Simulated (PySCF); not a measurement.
# C5H7B: spin-spin couplings at several levels of theory, part 4 of 4

PySCF 2.14.0. Atoms count from 0. Earlier steps stand in the parts before.

**11. Indirect couplings: B3LYP/pcJ-0**

Job settings and geometry (Å):

```
{"job": {"kind": "j", "xc": "B3LYP", "basis": "pcJ-0"}, "charge": 0, "multiplicity": 1}
B      1.997804    -0.980240    -0.458989
C      1.332272     0.350391    -0.211421
C      1.142049     1.665806    -0.128557
C     -0.014791     0.901925     0.105282
C     -1.289436     0.649395     0.395471
C     -1.895581    -0.717479     0.440985
H      1.717489    -1.596859    -1.459369
H      2.748952    -1.458640     0.356307
H      1.604658     2.635271    -0.306837
H     -1.928594     1.507866     0.629401
H     -2.681347    -0.850317    -0.323049
H     -1.135344    -1.495113     0.265627
H     -2.366820    -0.925348     1.417005
```

With the program's defaults for keys left out, this is: B3LYP/pcJ-0 indirect spin-spin coupling, non-relativistic, gas phase.

The program printed:

```text
coarse grid: 10856 points
cycle   1  E = -219.0811344157  dE =  5.339e-01  |g| = 3.932e-01  |ddm| = 3.754e+00
cycle   2  E = -219.0491236369  dE =  3.201e-02  |g| = 5.131e-01  |ddm| = 1.076e+00
cycle   3  E = -219.1212850429  dE = -7.216e-02  |g| = 1.015e-01  |ddm| = 6.504e-01
cycle   4  E = -219.1237969435  dE = -2.512e-03  |g| = 3.956e-02  |ddm| = 1.638e-01
cycle   5  E = -219.1242115152  dE = -4.146e-04  |g| = 8.178e-03  |ddm| = 5.049e-02
cycle   6  E = -219.1242306077  dE = -1.909e-05  |g| = 2.841e-03  |ddm| = 1.286e-02
cycle   7  E = -219.1242324537  dE = -1.846e-06  |g| = 1.122e-03  |ddm| = 3.766e-03
final grid: 104856 points
cycle   8  E = -219.1077214055  dE = -5.147e-05  |g| = 5.026e-03  |ddm| = 1.298e-02
cycle   9  E = -219.1077178707  dE =  3.535e-06  |g| = 5.345e-03  |ddm| = 9.918e-03
cycle  10  E = -219.1077243142  dE = -6.444e-06  |g| = 1.901e-03  |ddm| = 7.261e-03
cycle  11  E = -219.1077251631  dE = -8.489e-07  |g| = 6.100e-04  |ddm| = 2.369e-03
cycle  12  E = -219.1077252708  dE = -1.077e-07  |g| = 6.388e-05  |ddm| = 7.242e-04
cycle  13  E = -219.1077252719  dE = -1.044e-09  |g| = 1.286e-05  |ddm| = 7.596e-05
cycle  14  E = -219.1077252719  dE = -3.138e-11  |g| = 6.421e-06  |ddm| = 2.014e-05
converged SCF energy = -219.1077252719

Indirect spin-spin couplings (Hz)
  i      j    bonds     total        FC       PSO       DSO        SD
  0 B    1 C    1     66.313    68.737    -2.905     0.205     0.276
  0 B    2 C    2     -2.944    -2.219    -0.544    -0.142    -0.039
  0 B    3 C    2     -1.109    -0.515    -0.580    -0.059     0.045
  0 B    4 C    3     -0.865    -0.673    -0.014    -0.053    -0.125
  0 B    5 C    4      0.263     0.283    -0.038    -0.003     0.021
  0 B    6 H    1    132.649   133.498    -1.576     0.442     0.284
  0 B    7 H    1    132.546   133.402    -1.576     0.427     0.294
  0 B    8 H    3      0.879     1.171     0.181    -0.478     0.005
  0 B    9 H    4      0.842     1.029     0.244    -0.398    -0.032
  0 B   10 H    5     -0.390    -0.330     0.089    -0.153     0.004
  0 B   11 H    5      0.275     0.025    -0.089     0.316     0.024
  0 B   12 H    5     -0.409    -0.368     0.111    -0.168     0.016
  1 C    2 C    1     24.739    33.018    -8.456     0.177         -
  1 C    3 C    1     -8.118    -6.321    -2.006     0.208         -
  1 C    4 C    2     -3.508    -2.028    -1.407    -0.073         -
  1 C    5 C    3      1.301     1.370    -0.055    -0.013         -
  1 C    6 H    2     -0.459    -0.042    -0.372    -0.045         -
  1 C    7 H    2      0.937     1.332    -0.331    -0.065         -
  1 C    8 H    2     -2.991    -1.717    -0.545    -0.729         -
  1 C    9 H    3      6.452     7.134    -0.221    -0.461         -
  1 C   10 H    4      0.299     0.468     0.020    -0.188         -
  1 C   11 H    4     -0.178    -0.165    -0.218     0.204         -
  1 C   12 H    4      0.381     0.558     0.024    -0.201         -
  2 C    3 C    1     28.141    31.839    -3.902     0.204         -
  2 C    4 C    2     -3.791    -2.694    -0.993    -0.104         -
  2 C    5 C    3      4.710     4.819    -0.028    -0.081         -
  2 C    6 H    3      6.515     6.675     0.157    -0.316         -
  2 C    7 H    3      4.019     4.246     0.054    -0.281         -
  2 C    8 H    1    225.920   225.923    -0.828     0.824         -
  2 C    9 H    3      2.158     2.441    -0.058    -0.225         -
  2 C   10 H    4     -0.570    -0.390     0.118    -0.298         -
  2 C   11 H    4     -0.276     0.018    -0.044    -0.251         -
  2 C   12 H    4     -1.193    -0.999     0.114    -0.308         -
  3 C    4 C    1     87.246    94.031    -7.034     0.249         -
  3 C    5 C    2     -1.445    -1.278    -0.147    -0.020         -
  3 C    6 H    3     -1.331    -1.218    -0.012    -0.101         -
  3 C    7 H    3     -0.538    -0.368     0.030    -0.200         -
  3 C    8 H    2      1.455     1.835     0.262    -0.641         -
  3 C    9 H    2      5.057     6.512    -1.205    -0.250         -
  3 C   10 H    3      7.933     8.187     0.028    -0.281         -
  3 C   11 H    3      8.297     8.610    -0.453     0.141         -
  3 C   12 H    3      6.767     7.011     0.065    -0.309         -
  4 C    5 C    1     41.088    41.916    -1.009     0.182         -
  4 C    6 H    4      0.694     0.842    -0.040    -0.107         -
  4 C    7 H    4      0.511     0.652     0.030    -0.171         -
  4 C    8 H    3     -1.454    -1.059    -0.005    -0.390         -
  4 C    9 H    1    149.711   147.833     0.959     0.919         -
  4 C   10 H    2     -6.728    -6.701     0.155    -0.182         -
  4 C   11 H    2     -5.963    -5.786    -0.013    -0.164         -
  4 C   12 H    2     -6.641    -6.578     0.117    -0.179         -
  5 C    6 H    5     -0.258    -0.231    -0.035     0.007         -
  5 C    7 H    5     -0.327    -0.279     0.024    -0.072         -
  5 C    8 H    4      1.069     1.196     0.185    -0.312         -
  5 C    9 H    2      3.589     3.784     0.136    -0.332         -
  5 C   10 H    1    115.065   113.305     1.093     0.667         -
  5 C   11 H    1    111.306   109.533     1.055     0.718         -
  5 C   12 H    1    113.733   111.975     1.093     0.665         -
  6 H    7 H    2     -8.873    -8.040     1.028    -1.861         -
  6 H    8 H    4     -4.322    -3.828     0.649    -1.143         -
  6 H    9 H    5     -1.427    -1.011     0.565    -0.981         -
  6 H   10 H    6      0.833     0.942     0.039    -0.148         -
  6 H   11 H    6      0.327    -0.024    -0.554     0.904         -
  6 H   12 H    6      0.964     1.212     0.337    -0.585         -
  7 H    8 H    4     -3.908    -3.449     0.555    -1.015         -
  7 H    9 H    5     -1.328    -0.915     0.568    -0.981         -
  7 H   10 H    6      0.858     1.133     0.390    -0.665         -
  7 H   12 H    6      0.654     0.848     0.210    -0.404         -
  8 H    9 H    4      0.169     0.581     0.369    -0.781         -
  8 H   11 H    5     -0.503     0.027     0.631    -1.161         -
  8 H   12 H    5     -0.433     0.032     0.633    -1.097         -
  9 H   10 H    3      2.995     3.435     0.492    -0.931         -
  9 H   11 H    3     11.483    12.500     1.752    -2.769         -
  9 H   12 H    3      4.241     4.614     0.347    -0.720         -
 10 H   11 H    2    -14.771   -13.914     1.379    -2.236         -
 10 H   12 H    2    -17.399   -16.571     1.486    -2.314         -
 11 H   12 H    2    -13.855   -12.977     1.394    -2.272         -
```

Run time: 10 s. Hardware: 1 thread of Arm Neoverse V1, shared host; peak memory 0.55 GiB.

Key values: J(C2,H8) 225.9 Hz, J(C4,H9) 149.7 Hz, J(B0,H6) 132.6 Hz (means over like pairs).

**12. Spin-spin couplings: B3LYP/def2-TZVP**

Settings changed since step 11:

```diff
@@ -1,2 +1,2 @@
-{"job": {"kind": "j", "xc": "B3LYP", "basis": "pcJ-0"}, "charge": 0, "multiplicity": 1}
+{"job": {"kind": "j", "xc": "B3LYP", "basis": "def2-TZVP"}, "charge": 0, "multiplicity": 1}
 B      1.997804    -0.980240    -0.458989
```

Method: B3LYP/def2-TZVP indirect spin-spin coupling, non-relativistic, gas phase.

The program printed:

```text
coarse grid: 10856 points
cycle   1  E = -219.5037315781  dE =  7.252e-01  |g| = 4.297e-01  |ddm| = 2.796e+00
cycle   2  E = -219.4597346612  dE =  4.400e-02  |g| = 5.835e-01  |ddm| = 1.044e+00
cycle   3  E = -219.5536249056  dE = -9.389e-02  |g| = 9.912e-02  |ddm| = 7.322e-01
cycle   4  E = -219.5558182992  dE = -2.193e-03  |g| = 4.427e-02  |ddm| = 1.162e-01
cycle   5  E = -219.5562984456  dE = -4.801e-04  |g| = 1.373e-02  |ddm| = 4.306e-02
cycle   6  E = -219.5563449679  dE = -4.652e-05  |g| = 4.090e-03  |ddm| = 1.204e-02
cycle   7  E = -219.5563488652  dE = -3.897e-06  |g| = 7.164e-04  |ddm| = 2.967e-03
final grid: 104856 points
cycle   8  E = -219.5491558931  dE = -4.173e-05  |g| = 5.233e-03  |ddm| = 1.050e-01
cycle   9  E = -219.5491521112  dE =  3.782e-06  |g| = 6.349e-03  |ddm| = 1.070e-02
cycle  10  E = -219.5491627349  dE = -1.062e-05  |g| = 7.875e-04  |ddm| = 5.542e-03
cycle  11  E = -219.5491628652  dE = -1.303e-07  |g| = 4.287e-04  |ddm| = 9.302e-04
cycle  12  E = -219.5491629122  dE = -4.704e-08  |g| = 7.948e-05  |ddm| = 3.710e-04
cycle  13  E = -219.5491629135  dE = -1.306e-09  |g| = 3.274e-05  |ddm| = 9.351e-05
cycle  14  E = -219.5491629138  dE = -2.488e-10  |g| = 7.443e-06  |ddm| = 2.610e-05
converged SCF energy = -219.5491629138

Indirect spin-spin couplings (Hz)
  i      j    bonds     total        FC       PSO       DSO        SD
  0 B    1 C    1     91.275    93.536    -2.753     0.194     0.298
  0 B    2 C    2     -0.364     0.168    -0.428    -0.150     0.046
  0 B    3 C    2     -0.768    -0.186    -0.538    -0.062     0.018
  0 B    4 C    3     -0.464    -0.311     0.007    -0.055    -0.105
  0 B    5 C    4      0.201     0.211    -0.032    -0.003     0.025
  0 B    6 H    1    141.036   141.568    -1.328     0.374     0.421
  0 B    7 H    1    140.998   141.537    -1.333     0.359     0.434
  0 B    8 H    3      1.256     1.397     0.341    -0.491     0.009
  0 B    9 H    4      0.779     0.878     0.344    -0.406    -0.037
  0 B   10 H    5     -0.461    -0.441     0.133    -0.158     0.005
  0 B   11 H    5      0.221     0.043    -0.175     0.323     0.030
  0 B   12 H    5     -0.421    -0.424     0.158    -0.172     0.017
  1 C    2 C    1     37.307    44.422    -7.263     0.148         -
  1 C    3 C    1     -2.978    -1.068    -2.100     0.190         -
  1 C    4 C    2     -2.659    -1.389    -1.192    -0.078         -
  1 C    5 C    3      2.374     2.437    -0.049    -0.014         -
  1 C    6 H    2      2.951     3.413    -0.409    -0.053         -
  1 C    7 H    2      4.356     4.822    -0.393    -0.073         -
  1 C    8 H    2      1.188     2.260    -0.305    -0.767         -
  1 C    9 H    3      6.440     7.032    -0.115    -0.477         -
  1 C   12 H    4      0.200     0.327     0.079    -0.206         -
  2 C    3 C    1     39.662    43.000    -3.521     0.183         -
  2 C    4 C    2     -0.565     0.417    -0.872    -0.111         -
  2 C    5 C    3      5.537     5.615     0.005    -0.084         -
  2 C    6 H    3      5.330     5.388     0.272    -0.331         -
  2 C    7 H    3      2.884     3.004     0.173    -0.294         -
  2 C    8 H    1    234.359   234.483    -0.874     0.750         -
  2 C    9 H    3      1.707     1.871     0.070    -0.235         -
  2 C   12 H    4     -0.838    -0.737     0.216    -0.317         -
  3 C    4 C    1    115.708   121.597    -6.115     0.227         -
  3 C    5 C    2      1.301     1.482    -0.159    -0.022         -
  3 C    6 H    3     -1.204    -1.078    -0.020    -0.106         -
  3 C    7 H    3     -0.335    -0.156     0.029    -0.208         -
  3 C    8 H    2      4.959     5.264     0.364    -0.669         -
  3 C    9 H    2      8.003     9.229    -0.947    -0.279         -
  3 C   10 H    3      7.530     7.665     0.156    -0.291         -
  3 C   11 H    3      8.615     8.888    -0.410     0.137         -
  3 C   12 H    3      6.473     6.593     0.199    -0.319         -
  4 C    5 C    1     51.663    52.404    -0.914     0.174         -
  4 C    6 H    4      0.448     0.527     0.032    -0.112         -
  4 C    7 H    4      0.311     0.382     0.105    -0.176         -
  4 C    8 H    3     -1.445    -1.162     0.120    -0.403         -
  4 C    9 H    1    161.294   159.204     1.253     0.837         -
  4 C   10 H    2     -5.770    -5.754     0.183    -0.199         -
  4 C   11 H    2     -4.965    -4.912     0.133    -0.187         -
  4 C   12 H    2     -5.818    -5.771     0.150    -0.196         -
  5 C    6 H    5     -0.182    -0.166    -0.022     0.006         -
  5 C    7 H    5     -0.236    -0.209     0.047    -0.074         -
  5 C    8 H    4      1.487     1.549     0.256    -0.318         -
  5 C    9 H    2      5.287     5.389     0.253    -0.356         -
  5 C   10 H    1    126.810   124.787     1.447     0.576         -
  5 C   11 H    1    122.575   120.513     1.434     0.628         -
  5 C   12 H    1    125.497   123.473     1.450     0.574         -
  6 H    7 H    2     -5.560    -4.958     1.389    -1.991         -
  6 H    8 H    4     -3.416    -3.173     0.929    -1.172         -
  6 H    9 H    5     -1.032    -0.819     0.787    -1.001         -
  6 H   10 H    6      0.725     0.753     0.127    -0.156         -
  6 H   11 H    6      0.196     0.008    -0.735     0.923         -
  6 H   12 H    6      0.992     1.107     0.486    -0.602         -
  7 H    8 H    4     -3.118    -2.899     0.823    -1.042         -
  7 H    9 H    5     -0.981    -0.763     0.783    -1.001         -
  7 H   10 H    6      0.848     0.992     0.538    -0.682         -
  7 H   12 H    6      0.585     0.672     0.330    -0.417         -
  8 H    9 H    4      0.280     0.442     0.645    -0.807         -
  8 H   10 H    5      0.242     0.464     0.840    -1.063         -
  8 H   11 H    5     -0.214     0.073     0.895    -1.183         -
  8 H   12 H    5     -0.281    -0.046     0.883    -1.119         -
  9 H   10 H    3      2.732     2.876     0.852    -0.996         -
  9 H   11 H    3     10.625    11.269     2.209    -2.853         -
  9 H   12 H    3      3.879     3.971     0.692    -0.784         -
 10 H   11 H    2    -13.032   -12.847     2.248    -2.434         -
 10 H   12 H    2    -15.186   -15.001     2.334    -2.519         -
 11 H   12 H    2    -12.183   -11.983     2.269    -2.470         -
```

Wall time 36 s (1 thread of Arm Neoverse V1, shared host); peak memory 0.94 GiB.

The basis is not made for couplings: without tight functions at the nuclei these values are rough.

Key values: J(C2,H8) 234.4 Hz, J(C4,H9) 161.3 Hz, J(B0,H6) 141.0 Hz (means over like pairs).

**13. Side by side: spin-spin couplings**

Couplings (Hz), each a mean over the pairs like the one named, with basis size and wall time:

```csv
run,C2–H8,C4–H9,B0–H6,C5–H10,C3–C4,B0–C1,C4–C5,functions,time
LDA/pcJ-1,199.3,131.8,112.2,100.3,93.6,68.8,33.8,232,22 s
PBE/pcJ-1,228.1,155.3,136.5,120.7,106.3,81.6,44.6,232,30 s
KT2/pcJ-1,248.0,167.3,143.3,126.9,91.0,66.5,35.3,232,31 s
PBE0/pcJ-1,234.0,159.9,139.1,124.8,112.4,85.7,50.4,232,36 s
B97-2/pcJ-1,224.4,152.8,141.1,119.2,110.2,90.2,50.0,232,34 s
CAM-B3LYP/pcJ-1,243.3,165.3,144.1,129.7,114.6,87.6,52.4,232,51 s
BHandHLYP/pcJ-1,261.2,180.5,155.1,142.6,128.2,96.9,62.9,232,39 s
B3LYP/pcJ-0,225.9,149.7,132.6,113.4,87.2,66.3,41.1,99,10 s
B3LYP/def2-TZVP,234.4,161.3,141.0,125.0,115.7,91.3,51.7,228,36 s
```

**14. Outcome**

This closing draws on all 4 parts.

| quantity | value |
| --- | --- |
| point group | C1 |
| rotational constants (main isotopes) | 6.22, 2.71, 1.94 GHz |
| largest coupling of the table (LDA/pcJ-1) | 1J(C,H) C2–H8, 199.3 Hz |
| range of J(C2,H8), mean over like pairs | 199.3 to 261.2 Hz |
| property runs in this session | 10, of which 0 failed and 1 gave unsound results |

Single values in the summary come from the first run of each kind that ended normally (LDA/pcJ-1), which need not be the best level. The optimisation took 12 steps and gained 0.147 eV; among the close pairs (by a distance rule), B0–H7 changed most, from 1.149 to 1.207 Å. No frequency check was run at this level, so the end point may be a saddle. Of the pairs tabulated at LDA/pcJ-1, C2–H8 couples most strongly (199.3 Hz; Fermi contact 199.6 Hz). The coupling C2–H8, as a mean over pairs of its kind, runs from 199.3 Hz (LDA/pcJ-1) to 261.2 Hz (BHandHLYP/pcJ-1). Couplings from bases without tight functions are rough.
